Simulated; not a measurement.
# Cs: what a guessed cell relaxes into

The task: take a trial cell of Cs to zero force and stress, then test the end with a random kick.

Method: DFT PBE, scalar-relativistic, plane waves, PAW.

2 further runs of the same task are left out: 2 that didn't finish.

## 1. The structure to begin with

The structure is tetragonal, space group P4/mmm (No. 123). The conventional cell has a = 5.574 Å, b = 5.574 Å, c = 3.858 Å, α = 90.00°, β = 90.00°, γ = 90.00°. Cs (site symmetry 4/mmm) is surrounded by 2 Cs at 3.86 Å.

Structure file:

```xyz
1
Lattice="5.5740 0.0000 0.0000 0.0000 5.5740 0.0000 0.0000 0.0000 3.8582" Properties=species:S:1:pos:R:3 pbc="T T T"
Cs    2.7870    2.7870    0.0000
```

The cell is invented: random cell by space group and Wyckoff sites (P4/mmm, No. 123). Lengths come from tabulated atomic sizes and are only a guess.

## 2. Probe: one point on a coarse mesh

Contents of input.yaml:

```yaml
crystal:
  lattice:
    - [5.57395962, 0.0, 0.0]
    - [0.0, 5.57395962, 0.0]
    - [0.0, 0.0, 3.85816843]
  atoms:
    - { symbol: Cs, position: [0.5, 0.5, 0.0] }
basis:
  ecutwfc: 420
kpoints:
  mp_grid: { grid: [4, 4, 4] }
hamiltonian:
  xc: pbe
scf:
  occupations: { method: gaussian, width: 0.1 }
  lower_state_search: "off"
output:
  forces: true
  stress: true
  eigenvalues: true
```

On the command line:

```console
dft run input.yaml --threads 1 --pin off --max-ram 2048MiB --backend cpu --events-out ev --progress --plain --runs-dir out
```

The log of the run (excerpt; [...] marks lines left out):

```text
[...]
SCF converged after 6 iterations
Free energy (F): -5670.450734 eV
[...]
E sigma→0 (E₀):  -5670.448723 eV
Entropy (-TS):   -0.004023 eV (-4.023 meV/atom)
Fermi energy:    2.058917 eV
[...]
--- Forces (eV/Å), atoms counted from 1 ---
  atom   1  Cs     0.00000000     0.00000000     0.00000000
[...]
--- Stress (GPa, compression-positive) ---
       -0.438922       0.000000       0.000000
        0.000000      -0.438922       0.000000
        0.000000       0.000000       2.515120
  P = ⅓ Tr σ = 0.5458 GPa (5.458 kbar)
--- Band table (eV; the first three rows and the last of 18) ---
  k-point 0: bands = ["-22.2396", "-8.9892", "-8.9892", "-8.4507", "0.4963", "2.9676", "3.1008", "5.2703", "5.9375"]
[...]
```

Wall time 0.96 s (1 thread of Intel Xeon 6975P-C (Granite Rapids), shared host); peak memory 0.38 GiB.

The probe gives pressure 0.5 GPa, largest force 0.00 eV/Å, gap on this mesh none (metal). A guess like this is first relaxed loosely on the coarse mesh.

## 3. Coarse relaxation

Edit input.yaml of step 2 so:

```diff
@@ -20 +20,6 @@
   eigenvalues: true
+relax:
+  adjacent_minimum: "off"
+  f_tol: 0.04
+  max_steps: 70
+  cell: { stress_tol: 0.4 }
```

On the command line:

```console
dft run input.yaml --threads 1 --pin off --max-ram 2048MiB --backend cpu --events-out ev --progress --plain --runs-dir out
```

The log of the run:

```text
Warning: RAYON_NUM_THREADS=1 ignored (pool sized by the plan → 1); use --threads N
Engine: dft, x86_64-unknown-linux-gnu
Pseudopotentials: kind: paw
Pseudopotential: Cs, paw, valence charge 9, recommended cutoff 420 eV (normal), Cs.paw
Functional definition: PBE
  parameter kappa = 0.804
  parameter beta = 0.06672455060314922
  exchange = pbe_x(kappa = kappa, mu = beta*pi^2/3)
  correlation = pbe_c(beta = beta)
Crystal: 1 atoms, lattice volume = 119.870 Å³
Basis set: ecut = 420 eV, 2353 PW (Γ), exchange–correlation on 80×80×54 points (8 copies of the dense FFT grid, shifted against one another)
Bands: 9, of which v1, the nominal top of the filled ones, is band 5 counted from 1 (4 counted from 0)
Symmetry: 16 space group operations
Space group: P4/mmm (ITA 123), of the structure as read, at distance tolerance 4.9e-5 Å
k-points: 18 of 64
Non-local potential: Cs, projectors of the file, l = 0: 3, l = 1: 2, l = 2: 2, l = 3: 2
PAW form: soft (Blöchl's): semilocal exchange-correlation on the pseudo side does not see the compensation charge
PAW one-centre angular grid: Cs, 194 points (default); XC on 64 Gauss nodes
Initial density: superposition of atomic densities (neutral atoms: chi_scale 0, normalization atom), corrected by the library's trained network
Initial wavefunctions: pseudopotential atomic-orbital guess
Functional: x = pbe(κ = 0.804, μ = 0.2195149727645171), c = pbe(β = 0.06672455060314922)
SCF iter   1: F=—  HF=-5670.447035 eV  |F-HF|=—  |Δ(HF+E_count)|=         —  Δρ=1.00e-3  dr2=2.99e-3  ethr=1.77e-3  ⟨swp⟩=6.3  Hψ=1294  notcnv=0
preconditioner: auto → none  [insulator: Δε(μ)=0.264 eV  Ē_g=2.415 eV  σ=0.100 eV  W_gap=0.84  n_scr=10 (ndim 8)  ℏωp=3.4 eV  f_vac=0.000  D(μ)=0.80/eV (n_scr^D=0)  ε∞_Penn≈3.0]
SCF iter   2: F=—  HF=-5670.449747 eV  |F-HF|=—  |Δ(HF+E_count)|=   2.71e-3  Δρ=5.90e-4  dr2=1.03e-3  ethr=3.32e-5  ⟨swp⟩=2.4  Hψ=375  notcnv=0
SCF iter   3: F=—  HF=-5670.450724 eV  |F-HF|=—  |Δ(HF+E_count)|=   9.77e-4  Δρ=1.85e-4  dr2=9.00e-5  ethr=1.14e-5  ⟨swp⟩=2.7  Hψ=243  notcnv=0
SCF iter   4: F=—  HF=-5670.450736 eV  |F-HF|=—  |Δ(HF+E_count)|=   1.13e-5  Δρ=5.50e-5  dr2=8.70e-6  ethr=1.00e-6  ⟨swp⟩=2.4  Hψ=238  notcnv=0
SCF iter   5: F=—  HF=-5670.450735 eV  |F-HF|=—  |Δ(HF+E_count)|=   1.23e-6  Δρ=8.44e-6  dr2=1.47e-7  ethr=9.67e-8  ⟨swp⟩=2.8  Hψ=245  notcnv=0
iter 6 did not close the SCF: its close was put off until two iterations running show no level that it waits for move by more than its bar (scf_convergence_deferred on its scf_iter line)
SCF iter   6: F=-5670.450734 eV  HF=-5670.450734 eV  |F-HF|=2.55e-9  |Δ(HF+E_count)|=   4.51e-8  Δρ=2.30e-6  dr2=1.54e-8  ethr=1.11e-9  ⟨swp⟩=6.3  Hψ=815  notcnv=0
iter 7 did not close the SCF: its close was put off until two iterations running show no level that it waits for move by more than its bar (scf_convergence_deferred on its scf_iter line)
SCF iter   7: F=-5670.450734 eV  HF=-5670.450734 eV  |F-HF|=2.47e-10  |Δ(HF+E_count)|=  4.47e-10  Δρ=6.26e-7  dr2=1.23e-9  ethr=1.72e-10  ⟨swp⟩=2.4  Hψ=501  notcnv=0
SCF iter   8: F=-5670.450734 eV  HF=-5670.450734 eV  |F-HF|=5.46e-12  |Δ(HF+E_count)|=  8.28e-11  Δρ=9.40e-8  dr2=2.92e-11  ethr=1.36e-11  ⟨swp⟩=1.4  Hψ=472  notcnv=0
SCF 1 converged in 8 iterations: F = -5670.450734 eV  dr2 = 2.92e-11
relax step   1: F+E_penalty+E_count = -5670.45073450 eV  Δ(F+E_penalty+E_count) = +0.000e0 eV  max|allowed force component| = 0.000e0 eV/Å  Δτ_max = 0.0000 Å  P = +0.546 GPa  Ω = 119.870 Å³  (8 SCF iters, dr2 threshold 1.00e-7 eV, accepted)
Crystal: 1 atoms, lattice volume = 119.487 Å³
Basis set: ecut = 420 eV, 2361 PW (Γ), exchange–correlation on 80×80×54 points (8 copies of the dense FFT grid, shifted against one another)
Initial density: handed on by an earlier stage of this run
Initial wavefunctions: those handed on with the density
iter 1 solved again at ethr=3.36e-7 eV; its pass at ethr=3.10e-3 eV (dr2=3.03e-5 eV) is discarded
SCF iter   1: F=—  HF=-5670.500896 eV  |F-HF|=—  |Δ(HF+E_count)|=         —  Δρ=1.81e-4  dr2=7.60e-5  ethr=3.36e-7  ⟨swp⟩=3.2  Hψ=1739  notcnv=0
eigensolver tolerance schedule calibrated: the retry pair's looser diagonalisation under-reported the residual by θ = 0.60 (0.15/decade); ethr = c·dr2/N_el runs at the constant in force after the calibration composes with the one it found (an armed cap, an earlier calibration), c = 4.3e-2
preconditioner: auto → none  [insulator: Δε(μ)=0.271 eV  Ē_g=2.445 eV  σ=0.100 eV  W_gap=0.80  n_scr=10 (ndim 8)  ℏωp=3.4 eV  f_vac=0.000  D(μ)=0.70/eV (n_scr^D=0)  ε∞_Penn≈2.9]
SCF iter   2: F=—  HF=-5670.500925 eV  |F-HF|=—  |Δ(HF+E_count)|=   2.83e-5  Δρ=8.16e-5  dr2=1.21e-5  ethr=3.36e-7  ⟨swp⟩=2.2  Hψ=231  notcnv=0
SCF iter   3: F=—  HF=-5670.500943 eV  |F-HF|=—  |Δ(HF+E_count)|=   1.87e-5  Δρ=1.97e-5  dr2=7.96e-7  ethr=5.86e-8  ⟨swp⟩=2.5  Hψ=246  notcnv=0
SCF iter   4: F=-5670.500945 eV  HF=-5670.500945 eV  |F-HF|=9.19e-9  |Δ(HF+E_count)|=   1.50e-6  Δρ=1.73e-6  dr2=8.51e-9  ethr=4.83e-10  ⟨swp⟩=6.4  Hψ=931  notcnv=0
SCF 2 converged in 4 iterations: F = -5670.500945 eV  dr2 = 8.51e-9
relax step   2: F+E_penalty+E_count = -5670.50094496 eV  Δ(F+E_penalty+E_count) = -5.021e-2 eV  max|allowed force component| = 0.000e0 eV/Å  Δτ_max = 0.0000 Å  P = +0.463 GPa  Ω = 119.487 Å³  energy of the carried Pulay correction = -1.926e-6 eV  (4 SCF iters, dr2 threshold 1.00e-7 eV, accepted)
Crystal: 1 atoms, lattice volume = 120.304 Å³
Basis set: ecut = 420 eV, 2377 PW (Γ), exchange–correlation on 80×80×54 points (8 copies of the dense FFT grid, shifted against one another)
iter 1 solved again at ethr=3.62e-6 eV; its pass at ethr=3.10e-3 eV (dr2=3.26e-4 eV) is discarded
SCF iter   1: F=—  HF=-5670.574725 eV  |F-HF|=—  |Δ(HF+E_count)|=         —  Δρ=3.17e-4  dr2=3.29e-4  ethr=3.62e-6  ⟨swp⟩=2.9  Hψ=1728  notcnv=0
preconditioner: auto → none  [insulator: Δε(μ)=0.249 eV  Ē_g=2.477 eV  σ=0.100 eV  W_gap=0.75  n_scr=10 (ndim 8)  ℏωp=3.4 eV  f_vac=0.000  D(μ)=0.58/eV (n_scr^D=0)  ε∞_Penn≈2.9]
SCF iter   2: F=—  HF=-5670.574763 eV  |F-HF|=—  |Δ(HF+E_count)|=   3.74e-5  Δρ=1.43e-4  dr2=4.79e-5  ethr=3.62e-6  ⟨swp⟩=2.4  Hψ=234  notcnv=0
SCF iter   3: F=—  HF=-5670.574805 eV  |F-HF|=—  |Δ(HF+E_count)|=   4.25e-5  Δρ=3.61e-5  dr2=2.99e-6  ethr=5.32e-7  ⟨swp⟩=2.3  Hψ=220  notcnv=0
SCF iter   4: F=-5670.574810 eV  HF=-5670.574810 eV  |F-HF|=4.29e-8  |Δ(HF+E_count)|=   5.03e-6  Δρ=3.67e-6  dr2=3.51e-8  ethr=1.11e-9  ⟨swp⟩=4.4  Hψ=1020  notcnv=0
SCF 3 converged in 4 iterations: F = -5670.574810 eV  dr2 = 3.51e-8
relax step   3: F+E_penalty+E_count = -5670.57481006 eV  Δ(F+E_penalty+E_count) = -7.387e-2 eV  max|allowed force component| = 0.000e0 eV/Å  Δτ_max = 0.0000 Å  P = +0.328 GPa  Ω = 120.304 Å³  energy of the carried Pulay correction = -7.171e-6 eV  (4 SCF iters, dr2 threshold 1.00e-7 eV, accepted)
Crystal: 1 atoms, lattice volume = 121.242 Å³
Basis set: ecut = 420 eV, 2359 PW (Γ), exchange–correlation on 80×80×54 points (8 copies of the dense FFT grid, shifted against one another)
iter 1 solved again at ethr=2.86e-6 eV; its pass at ethr=3.10e-3 eV (dr2=2.57e-4 eV) is discarded
SCF iter   1: F=—  HF=-5670.624546 eV  |F-HF|=—  |Δ(HF+E_count)|=         —  Δρ=2.61e-4  dr2=2.51e-4  ethr=2.86e-6  ⟨swp⟩=3.2  Hψ=1799  notcnv=0
preconditioner: auto → none  [insulator: Δε(μ)=0.215 eV  Ē_g=2.491 eV  σ=0.100 eV  W_gap=0.73  n_scr=10 (ndim 8)  ℏωp=3.4 eV  f_vac=0.000  D(μ)=0.63/eV (n_scr^D=0)  ε∞_Penn≈2.8]
SCF iter   2: F=—  HF=-5670.624595 eV  |F-HF|=—  |Δ(HF+E_count)|=   4.95e-5  Δρ=1.23e-4  dr2=3.99e-5  ethr=2.79e-6  ⟨swp⟩=2.4  Hψ=232  notcnv=0
SCF iter   3: F=—  HF=-5670.624643 eV  |F-HF|=—  |Δ(HF+E_count)|=   4.72e-5  Δρ=2.92e-5  dr2=2.25e-6  ethr=4.43e-7  ⟨swp⟩=2.4  Hψ=230  notcnv=0
SCF iter   4: F=-5670.624646 eV  HF=-5670.624646 eV  |F-HF|=3.49e-8  |Δ(HF+E_count)|=   3.74e-6  Δρ=3.36e-6  dr2=2.97e-8  ethr=1.11e-9  ⟨swp⟩=4.9  Hψ=1065  notcnv=0
SCF 4 converged in 4 iterations: F = -5670.624646 eV  dr2 = 2.97e-8
relax step   4: F+E_penalty+E_count = -5670.62464631 eV  Δ(F+E_penalty+E_count) = -4.984e-2 eV  max|allowed force component| = 0.000e0 eV/Å  Δτ_max = 0.0000 Å  P = +0.229 GPa  Ω = 121.242 Å³  energy of the carried Pulay correction = -1.268e-5 eV  (4 SCF iters, dr2 threshold 1.00e-7 eV, accepted)
Crystal: 1 atoms, lattice volume = 122.843 Å³
Basis set: ecut = 420 eV, 2431 PW (Γ), exchange–correlation on 80×80×54 points (8 copies of the dense FFT grid, shifted against one another)
iter 1 solved again at ethr=9.78e-7 eV; its pass at ethr=3.10e-3 eV (dr2=8.80e-5 eV) is discarded
SCF iter   1: F=—  HF=-5670.654063 eV  |F-HF|=—  |Δ(HF+E_count)|=         —  Δρ=2.28e-4  dr2=1.51e-4  ethr=9.78e-7  ⟨swp⟩=3.2  Hψ=1800  notcnv=0
eigensolver tolerance schedule calibrated: the retry pair's looser diagonalisation under-reported the residual by θ = 0.42 (0.12/decade); ethr = c·dr2/N_el runs at the constant in force after the calibration composes with the one it found (an armed cap, an earlier calibration), c = 7.0e-2
preconditioner: auto → Kerker (q_TF=auto, 1.765 Å⁻¹)  [metal: Δε(μ)=0.028 eV  Ē_g=2.485 eV  σ=0.100 eV  W_gap=0.15  n_scr=10 (ndim 8)  ℏωp=3.4 eV  f_vac=0.000  D(μ)=0.97/eV (n_scr^D=0)]
SCF iter   2: F=—  HF=-5670.654093 eV  |F-HF|=—  |Δ(HF+E_count)|=   3.01e-5  Δρ=1.51e-4  dr2=7.28e-5  ethr=9.78e-7  ⟨swp⟩=1.1  Hψ=163  notcnv=0
SCF iter   3: F=—  HF=-5670.654122 eV  |F-HF|=—  |Δ(HF+E_count)|=   2.85e-5  Δρ=3.21e-5  dr2=2.44e-6  ethr=5.67e-7  ⟨swp⟩=2.2  Hψ=229  notcnv=0
SCF iter   4: F=—  HF=-5670.654123 eV  |F-HF|=—  |Δ(HF+E_count)|=   1.95e-6  Δρ=9.75e-6  dr2=3.29e-7  ethr=1.90e-8  ⟨swp⟩=2.3  Hψ=244  notcnv=0
SCF iter   5: F=-5670.654124 eV  HF=-5670.654124 eV  |F-HF|=5.80e-8  |Δ(HF+E_count)|=   1.31e-7  Δρ=4.19e-6  dr2=7.27e-8  ethr=7.79e-10  ⟨swp⟩=6.2  Hψ=872  notcnv=0
SCF 5 converged in 5 iterations: F = -5670.654124 eV  dr2 = 7.27e-8
relax step   5: F+E_penalty+E_count = -5670.65412368 eV  Δ(F+E_penalty+E_count) = -2.948e-2 eV  max|allowed force component| = 0.000e0 eV/Å  Δτ_max = 0.0000 Å  P = +0.136 GPa  Ω = 122.843 Å³  energy of the carried Pulay correction = -1.882e-5 eV  (5 SCF iters, dr2 threshold 1.00e-7 eV, accepted)
Crystal: 1 atoms, lattice volume = 124.185 Å³
Basis set: ecut = 420 eV, 2423 PW (Γ), exchange–correlation on 80×80×54 points (8 copies of the dense FFT grid, shifted against one another)
iter 1 solved again at ethr=2.22e-6 eV; its pass at ethr=3.10e-3 eV (dr2=2.00e-4 eV) is discarded
SCF iter   1: F=—  HF=-5670.672167 eV  |F-HF|=—  |Δ(HF+E_count)|=         —  Δρ=2.61e-4  dr2=2.69e-4  ethr=2.22e-6  ⟨swp⟩=2.8  Hψ=1767  notcnv=0
preconditioner: auto → none  [insulator: Δε(μ)=0.204 eV  Ē_g=2.535 eV  σ=0.100 eV  W_gap=0.57  n_scr=10 (ndim 8)  ℏωp=3.3 eV  f_vac=0.000  D(μ)=1.01/eV (n_scr^D=0)  ε∞_Penn≈2.7]
SCF iter   2: F=—  HF=-5670.672170 eV  |F-HF|=—  |Δ(HF+E_count)|=   3.63e-6  Δρ=1.25e-4  dr2=4.65e-5  ethr=2.22e-6  ⟨swp⟩=1.4  Hψ=191  notcnv=0
SCF iter   3: F=—  HF=-5670.672175 eV  |F-HF|=—  |Δ(HF+E_count)|=   4.45e-6  Δρ=1.97e-5  dr2=4.06e-7  ethr=5.16e-7  ⟨swp⟩=1.8  Hψ=210  notcnv=0
SCF iter   4: F=-5670.672175 eV  HF=-5670.672175 eV  |F-HF|=3.37e-9  |Δ(HF+E_count)|=   3.04e-7  Δρ=3.02e-6  dr2=2.11e-8  ethr=1.11e-9  ⟨swp⟩=6.9  Hψ=941  notcnv=0
SCF 6 converged in 4 iterations: F = -5670.672175 eV  dr2 = 2.11e-8
relax step   6: F+E_penalty+E_count = -5670.67217491 eV  Δ(F+E_penalty+E_count) = -1.805e-2 eV  max|allowed force component| = 0.000e0 eV/Å  Δτ_max = 0.0000 Å  P = +0.061 GPa  Ω = 124.185 Å³  energy of the carried Pulay correction = -2.479e-5 eV  (4 SCF iters, dr2 threshold 1.00e-7 eV, accepted)
Crystal: 1 atoms, lattice volume = 124.863 Å³
Basis set: ecut = 420 eV, 2445 PW (Γ), exchange–correlation on 80×80×54 points (8 copies of the dense FFT grid, shifted against one another)
iter 1 solved again at ethr=9.04e-7 eV; its pass at ethr=3.10e-3 eV (dr2=8.14e-5 eV) is discarded
SCF iter   1: F=—  HF=-5670.678040 eV  |F-HF|=—  |Δ(HF+E_count)|=         —  Δρ=2.07e-4  dr2=1.18e-4  ethr=9.04e-7  ⟨swp⟩=3.2  Hψ=1815  notcnv=0
preconditioner: auto → none  [insulator: Δε(μ)=0.434 eV  Ē_g=2.536 eV  σ=0.100 eV  W_gap=0.75  n_scr=6 (ndim 8)  ℏωp=3.3 eV  f_vac=0.000  D(μ)=1.45/eV (n_scr^D=6)  ε∞_Penn≈2.7]
SCF iter   2: F=—  HF=-5670.678078 eV  |F-HF|=—  |Δ(HF+E_count)|=   3.75e-5  Δρ=1.02e-4  dr2=1.96e-5  ethr=9.04e-7  ⟨swp⟩=1.6  Hψ=198  notcnv=0
SCF iter   3: F=—  HF=-5670.678061 eV  |F-HF|=—  |Δ(HF+E_count)|=   1.64e-5  Δρ=1.81e-5  dr2=5.39e-7  ethr=2.17e-7  ⟨swp⟩=2.1  Hψ=208  notcnv=0
SCF iter   4: F=—  HF=-5670.678062 eV  |F-HF|=—  |Δ(HF+E_count)|=   1.05e-6  Δρ=1.48e-6  dr2=6.30e-9  ethr=5.99e-9  ⟨swp⟩=2.8  Hψ=250  notcnv=0
SCF iter   5: F=-5670.678062 eV  HF=-5670.678062 eV  |F-HF|=4.44e-10  |Δ(HF+E_count)|=   3.42e-9  Δρ=5.47e-7  dr2=6.29e-10  ethr=7.11e-12  ⟨swp⟩=6.4  Hψ=833  notcnv=0
SCF 7 converged in 5 iterations: F = -5670.678062 eV  dr2 = 6.29e-10
relax step   7: F+E_penalty+E_count = -5670.67806221 eV  Δ(F+E_penalty+E_count) = -5.887e-3 eV  max|allowed force component| = 0.000e0 eV/Å  Δτ_max = 0.0000 Å  P = +0.006 GPa  Ω = 124.863 Å³  energy of the carried Pulay correction = -3.015e-5 eV  (5 SCF iters, accepted)
Basis set: ecut = 420 eV, 2445 PW (Γ), exchange–correlation on 72×72×72 points (8 copies of the dense FFT grid, shifted against one another)
Initial wavefunctions: pseudopotential atomic-orbital guess (no wavefunctions were taken with the density)
iter 1 solved again at ethr=9.15e-8 eV; its pass at ethr=3.10e-3 eV (dr2=8.23e-6 eV) is discarded
SCF iter   1: F=—  HF=-5670.680962 eV  |F-HF|=—  |Δ(HF+E_count)|=         —  Δρ=2.25e-4  dr2=8.41e-6  ethr=9.15e-8  ⟨swp⟩=3.5  Hψ=1880  notcnv=0
preconditioner: auto → none  [insulator: Δε(μ)=0.429 eV  Ē_g=2.536 eV  σ=0.100 eV  W_gap=0.75  n_scr=6 (ndim 8)  ℏωp=3.3 eV  f_vac=0.000  D(μ)=1.44/eV (n_scr^D=6)  ε∞_Penn≈2.7]
SCF iter   2: F=—  HF=-5670.680990 eV  |F-HF|=—  |Δ(HF+E_count)|=   2.82e-5  Δρ=1.14e-4  dr2=2.12e-6  ethr=9.15e-8  ⟨swp⟩=2.2  Hψ=196  notcnv=0
SCF iter   3: F=—  HF=-5670.681001 eV  |F-HF|=—  |Δ(HF+E_count)|=   1.04e-5  Δρ=3.25e-6  dr2=6.61e-9  ethr=2.36e-8  ⟨swp⟩=2.0  Hψ=229  notcnv=0
SCF iter   4: F=—  HF=-5670.681001 eV  |F-HF|=—  |Δ(HF+E_count)|=   2.63e-7  Δρ=8.75e-7  dr2=5.57e-10  ethr=7.11e-12  ⟨swp⟩=6.3  Hψ=780  notcnv=0
SCF iter   5: F=-5670.681001 eV  HF=-5670.681001 eV  |F-HF|=1.18e-11  |Δ(HF+E_count)|=  4.02e-10  Δρ=1.47e-7  dr2=2.75e-11  ethr=6.18e-12  ⟨swp⟩=3.0  Hψ=605  notcnv=0
SCF 8 converged in 5 iterations: F = -5670.681001 eV  dr2 = 2.75e-11
relax step   8: F+E_penalty+E_count = -5670.68100089 eV  Δ(F+E_penalty+E_count) = -2.939e-3 eV  max|allowed force component| = 0.000e0 eV/Å  Δτ_max = 0.0000 Å  P = +0.034 GPa  Ω = 124.863 Å³  stress off target by 9.27e-2 GPa  SCF on the basis re-selected at this cell (its energy is not comparable with the rows above)  (5 SCF iters)
basis re-selected at this cell: Δ(F+E_penalty+E_count) = -2.939e-3 eV, ΔP = +0.028 GPa vs the last step (what re-selecting the basis moved, of the pressure what is left beyond the Pulay correction that the steps carried, after the strain that the cell walked since its last selection, with what the two solves' SCF thresholds leave and, on support functions, any second-order correction that the steps lacked; it is no measure of the basis error at this ecutwfc). The dense FFT grid was sized anew with the basis: this SCF ran on 36×36×36 points, the steps before it on 40×40×27, so part of this shift can come from that change (see relax.cell in the input reference). This SCF's stress stands 9.27e-2 GPa from its target on what of the cell is left free (relax.cell.stress_tol is 4.00e-1 GPa) and its largest allowed force component is 0.00e0 eV/Å (relax.f_tol is 4.00e-2 eV/Å): within both
SCF converged after 5 iterations
Free energy (F): -5670.681001 eV
Harris-Foulkes:  -5670.681001 eV  (|F-HF|=1.18e-11)
Internal energy: -5670.673781 eV  (E = F + TS)
E sigma→0 (E₀):  -5670.677391 eV
Entropy (-TS):   -0.007220 eV (-7.220 meV/atom)
Fermi energy:    2.168978 eV
--- Per-component energies (eV) ---
  E_band       = -96.378213
  E_kinetic    = 140.617349
  E_local      = -420.049296  (includes V_loc(G=0)·N_el)
  E_nonlocal   = 30.247862
  E_hartree    = 149.024907
  E_xc         = -172.775406
  E_vxc        = -124.408247  (∫ρ·V_xc dr)
  E_paw        = -5066.770237  (= ΣΔE_a)
  E_vpaw       = -20.835712  (= ΣTr[D̂ρ^β])
  E_aug_tail   = -0.000001  (compensation charges beyond the density's cutoff)
  E_ewald      = -330.968958
  E_smearing   = -0.007220  (= −TS)
  E_closure    = 0.000000  (closes the sum)
  Σ components = -5670.681001   (vs F -5670.681001, Δ=0.00e0)
--- Forces (eV/Å), atoms counted from 1 ---
  atom   1  Cs     0.00000000     0.00000000     0.00000000
  max |Σ_I F_I| component: 0.00e0 eV/Å
--- Stress (GPa, compression-positive) ---
        0.004276       0.000000       0.000000
        0.000000       0.004276       0.000000
        0.000000       0.000000       0.092683
  P = ⅓ Tr σ = 0.0337 GPa (0.337 kbar)
--- Band table (eV; the first three rows and the last of 18) ---
  k-point 0: bands = ["-22.1197", "-8.8584", "-8.8584", "-8.8381", "0.3224", "3.2510", "3.2787", "6.1057", "6.2175"]
  k-point 1: bands = ["-22.1154", "-8.9381", "-8.8495", "-8.8495", "0.8212", "3.2892", "3.4569", "5.1705", "5.1705"]
  k-point 2: bands = ["-22.1111", "-9.0341", "-8.8406", "-8.8406", "1.7876", "2.3905", "3.7227", "4.6858", "4.6858"]
  k-point 17: bands = ["-22.0994", "-8.9957", "-8.9680", "-8.9680", "2.9675", "2.9675", "3.0702", "4.8536", "5.7178"]
--- Relaxed structure (7 steps of the walk, 7 accepted, 1 SCFs on fresh bases) ---
  F+E_penalty+E_count = -5670.68100089 eV   max|allowed force component| = 0.000e0 eV/Å   (the final SCF, on the basis selected at the relaxed cell)
  cell:  # Å, volume = 124.8634 Å³
    - [5.044558012060476, -2.6126582783860602e-33, 0.0]
    - [-2.6126582783860602e-33, 5.044558012060476, 0.0]
    - [0.0, 0.0, 4.9066942198487835]
  atoms:
    - { symbol: Cs, position: [0.5, 0.5, 0.0] }
```

Wall time 7.3 s (1 thread of Intel Xeon 6975P-C (Granite Rapids), shared host); peak memory 0.4 GiB.

Relaxation path:

| step | energy from step 1 (eV/cell) | largest force component (eV/Å) | pressure (GPa) | volume (Å³) |
| --- | --- | --- | --- | --- |
| 1 | 0.0000 | 0.0000 | 0.55 | 119.87 |
| 2 | -0.0502 | 0.0000 | 0.46 | 119.49 |
| 3 | -0.1241 | 0.0000 | 0.33 | 120.30 |
| 4 | -0.1739 | 0.0000 | 0.23 | 121.24 |
| 5 | -0.2034 | 0.0000 | 0.14 | 122.84 |
| 6 | -0.2214 | 0.0000 | 0.06 | 124.18 |
| 7 | -0.2273 | 0.0000 | 0.01 | 124.86 |
| 8 | -0.2303 | 0.0000 | 0.03 | 124.86 |

Step 1 is the start. Step 8 repeats the geometry before it on a plane-wave basis chosen anew for that cell, so its energy need not be comparable with the rows above.

|  | before | after | change |
| --- | --- | --- | --- |
| a (Å) | 5.574 | 5.045 | -9.5 % |
| b (Å) | 5.574 | 5.045 | -9.5 % |
| c (Å) | 3.858 | 4.907 | +27.2 % |
| volume (Å³/atom) | 119.87 | 124.86 | +4.2 % |
| shortest distance (Å) | 3.858 | 4.907 | +27.2 % |
| space group (0.01 Å) | P4/mmm | P4/mmm | same |

The run keeps the 16 symmetry operations of the start, so it could not have lowered the symmetry.

(Part 1 of 4 ends here.)
